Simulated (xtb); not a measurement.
# CH11PSi3 (SMILES C[Si]([SiH3])([SiH3])P) at GFN2-xTB

What is the vertical singlet–triplet gap of CH11PSi3 at GFN2-xTB? 

The results are computed with xtb 6.7.1.

11 further runs of the same task are left out: 11 set aside as unsound or not needed.

**1. The system as given**

CH11PSi3: 16 atoms, total charge 0, spin state singlet. SMILES: `C[Si]([SiH3])([SiH3])P`. The shape is that of a GFN2-xTB optimisation. This is one conformer, not always the lowest.

Bond lengths: C1–Si2 1.927 Å, Si2–Si3 2.345 Å, Si2–Si4 2.345 Å, Si2–P5 2.276 Å, C1–H6 1.088 Å, C1–H7 1.087 Å, C1–H8 1.088 Å, Si3–H9 1.464 Å, Si3–H10 1.467 Å, Si3–H11 1.465 Å, Si4–H12 1.464 Å, Si4–H13 1.465 Å, Si4–H14 1.467 Å, P5–H15 1.381 Å, P5–H16 1.381 Å. Some angles: C1–Si2–Si3 108.4°, C1–Si2–Si4 108.6°, C1–Si2–P5 107.5°, Si3–Si2–Si4 117.8°, Si3–Si2–P5 107.1°, Si4–Si2–P5 107.0°, Si2–C1–H6 111.5°, Si2–C1–H7 111.1°, Si2–C1–H8 111.5°, Si2–Si3–H9 112.1°.

**2. Energy and forces at GFN2-xTB**

Input file coord:

```
$coord
     -0.928157883371      1.411134086303     -3.019083148486  c
     -0.123569191289      0.042216481624      0.258835787290  si
      3.900942741804      1.481998815977      1.430617162648  si
     -0.806081575720     -4.335258497026      0.166541563363  si
     -2.927393636919      1.691304881540      3.073186007434  p
     -2.840768591366      0.919484040459     -3.591330013545  h
      0.353397682566      0.693926330224     -4.454254551094  h
     -0.791681862651      3.462526280891     -3.032292334097  h
      4.642471273107      0.574249974751      3.935902675109  h
      4.188407879882      4.238806875626      1.464556643846  h
      5.776458125972      0.522244711802     -0.366380101042  h
     -0.315376392939     -5.516356222179      2.619084819686  h
      0.926419335337     -5.497099912969     -1.654360735804  h
     -3.362181823673     -5.097800782835     -0.587969386416  h
     -2.683581172320      4.137101815598      2.198753037786  h
     -5.009342702942      1.271540017477      1.558211470583  h
$end
```

Started as:

```
$ xtb coord --gfn 2 --grad --json --parallel 1 > out.txt
```

Output:

```text
* xtb version 6.7.1
[...]
          :  # basis functions                  55          :
[...]
          :  # electrons                        32          :
[...]
          :  Hamiltonian                  GFN2-xTB          :
[...]
          :  net charge                          0          :
          :  unpaired electrons                  0          :
[...]
   *** convergence criteria satisfied after 15 iterations ***
[...]
         ::                     SUMMARY                     ::
         :::::::::::::::::::::::::::::::::::::::::::::::::::::
         :: total energy             -15.417664731522 Eh    ::
         :: gradient norm              0.000289405128 Eh/a0 ::
         :: HOMO-LUMO gap              3.808326889443 eV    ::
         ::.................................................::
         :: SCC energy               -15.571249368414 Eh    ::
         :: -> isotropic ES            0.032557171864 Eh    ::
         :: -> anisotropic ES         -0.002010990542 Eh    ::
         :: -> anisotropic XC          0.007848933300 Eh    ::
         :: -> dispersion             -0.013233876872 Eh    ::
         :: repulsion energy           0.153584636892 Eh    ::
         :: add. restraining           0.000000000000 Eh    ::
         :: total charge              -0.000000000000 e     ::
         :::::::::::::::::::::::::::::::::::::::::::::::::::::
[...]
        16        2.0000           -0.3641951              -9.9103 (HOMO)
        17                         -0.2242417              -6.1019 (LUMO)
[...]
     #   Z          covCN         q      C6AA      α(0)
     1   6 c        3.644    -0.198    24.813     7.160
     2  14 si       3.656     0.336   101.621    19.324
     3  14 si       3.685     0.371   100.481    19.203
     4  14 si       3.685     0.372   100.479    19.203
     5  15 p        2.880    -0.385   178.717    24.022
     6   1 h        0.925     0.033     2.546     2.495
     7   1 h        0.925     0.026     2.650     2.546
     8   1 h        0.925     0.033     2.545     2.495
     9   1 h        0.918    -0.107     5.806     3.769
    10   1 h        0.917    -0.090     5.217     3.572
    11   1 h        0.918    -0.119     6.261     3.914
    12   1 h        0.918    -0.107     5.799     3.766
    13   1 h        0.918    -0.119     6.262     3.914
    14   1 h        0.917    -0.090     5.219     3.573
[...]
molecular dipole:
                 x           y           z       tot (Debye)
 q only:        0.812      -0.504      -0.692
   full:        0.197       0.016      -0.793       2.078
molecular quadrupole (traceless):
[...]
          | TOTAL ENERGY              -15.417664731522 Eh   |
          | GRADIENT NORM               0.000289405128 Eh/α |
          | HOMO-LUMO GAP               3.808326889443 eV   |
           -------------------------------------------------
[...]
```

Standard error:

```text
normal termination of xtb
```

Wall time 0.083 s (1 thread of Intel Xeon Platinum 8259CL at 2.50GHz (Skylake/Cascade Lake), shared host).

**3. The triplet, same level**

Input file xcontrol:

```
$chrg 0
$spin 2
$end
```

Input file coord:

```
$coord angs
    -0.4911600     0.7467400    -1.5976300  C
    -0.0653900     0.0223400     0.1369700  Si
     2.0642900     0.7842400     0.7570500  Si
    -0.4265600    -2.2941200     0.0881300  Si
    -1.5491100     0.8950000     1.6262600  P
    -1.5032700     0.4865700    -1.9004500  H
     0.1870100     0.3672100    -2.3570900  H
    -0.4189400     1.8322900    -1.6046200  H
     2.4566900     0.3038800     2.0827900  H
     2.2164100     2.2430800     0.7750100  H
     3.0567700     0.2763600    -0.1938800  H
    -0.1668900    -2.9191300     1.3859600  H
     0.4902400    -2.9089400    -0.8754500  H
    -1.7791900    -2.6976400    -0.3111400  H
    -1.4200900     2.1892600     1.1635300  H
    -2.6508300     0.6728700     0.8245700  H
$end
```

Started as:

```
$ xtb coord --grad -I xcontrol --parallel 1 > coord.out
```

Output (excerpt; [...] marks lines left out):

```text
* xtb version 6.7.1
[...]
          :  # basis functions                  55          :
[...]
          :  # electrons                        32          :
[...]
          :  Hamiltonian                  GFN2-xTB          :
[...]
          :  net charge                          0          :
          :  unpaired electrons                  2          :
[...]
   *** convergence criteria satisfied after 20 iterations ***
[...]
         ::                     SUMMARY                     ::
         :::::::::::::::::::::::::::::::::::::::::::::::::::::
         :: total energy             -15.277979256125 Eh    ::
         :: gradient norm              0.028999705127 Eh/a0 ::
         :: HOMO-LUMO gap              0.300473414150 eV    ::
         ::.................................................::
         :: SCC energy               -15.431563893021 Eh    ::
         :: -> isotropic ES            0.027847839887 Eh    ::
         :: -> anisotropic ES         -0.005650606053 Eh    ::
         :: -> anisotropic XC          0.003977466262 Eh    ::
         :: -> dispersion             -0.013113706360 Eh    ::
         :: repulsion energy           0.153584636897 Eh    ::
         :: add. restraining           0.000000000000 Eh    ::
         :: total charge              -0.000000000048 e     ::
         :::::::::::::::::::::::::::::::::::::::::::::::::::::
[...]
        17        0.9970           -0.2167469              -5.8980 (HOMO)
        18        0.0030           -0.2057047              -5.5975 (LUMO)
[...]
molecular dipole:
                 x           y           z       tot (Debye)
 q only:        0.925      -0.593      -0.707
   full:        0.130       0.059      -0.747       1.933
molecular quadrupole (traceless):
[...]
          | TOTAL ENERGY              -15.277979256125 Eh   |
          | GRADIENT NORM               0.028999705127 Eh/α |
          | HOMO-LUMO GAP               0.300473414150 eV   |
           -------------------------------------------------
[...]
```

Standard error:

```text
normal termination of xtb
```

Wall time 0.071 s (1 thread of Intel Xeon Platinum 8259CL at 2.50GHz (Skylake/Cascade Lake), shared host).

**4. Outcome**

At GFN2-xTB:

| quantity | value |
| --- | --- |
| singlet: total energy | -15.41766 Eh |
| singlet: dipole moment | 2.08 D |
| singlet: HOMO energy | -9.91 eV |
| singlet: LUMO energy | -6.10 eV |
| singlet: HOMO–LUMO gap | 3.81 eV |
| singlet: dispersion energy | -34.75 kJ/mol |
| singlet: largest force on an atom | 0.007 eV/Å |
| singlet: mean polarisability (D4 model) | 124.1 bohr³ |
| triplet: total energy | -15.27798 Eh |
| triplet: dipole moment | 1.93 D |
| triplet: HOMO energy (partly filled) | -5.90 eV |
| triplet: LUMO energy | -5.60 eV |
| triplet: dispersion energy | -34.43 kJ/mol |
| triplet: largest force on an atom | 0.724 eV/Å |
| triplet: mean polarisability (D4 model) | 123.7 bohr³ |
| vertical energy of the triplet above the singlet | 3.801 eV |

In words: The method runs without spin polarisation, so open shells lack the exchange term that lowers high spin: such gaps come out too high and can have the wrong sign. At this shape the triplet lies 3.80 eV (88 kcal/mol) above the singlet. Mulliken charges (singlet) run from -0.39 on P5 to +0.37 on Si4.
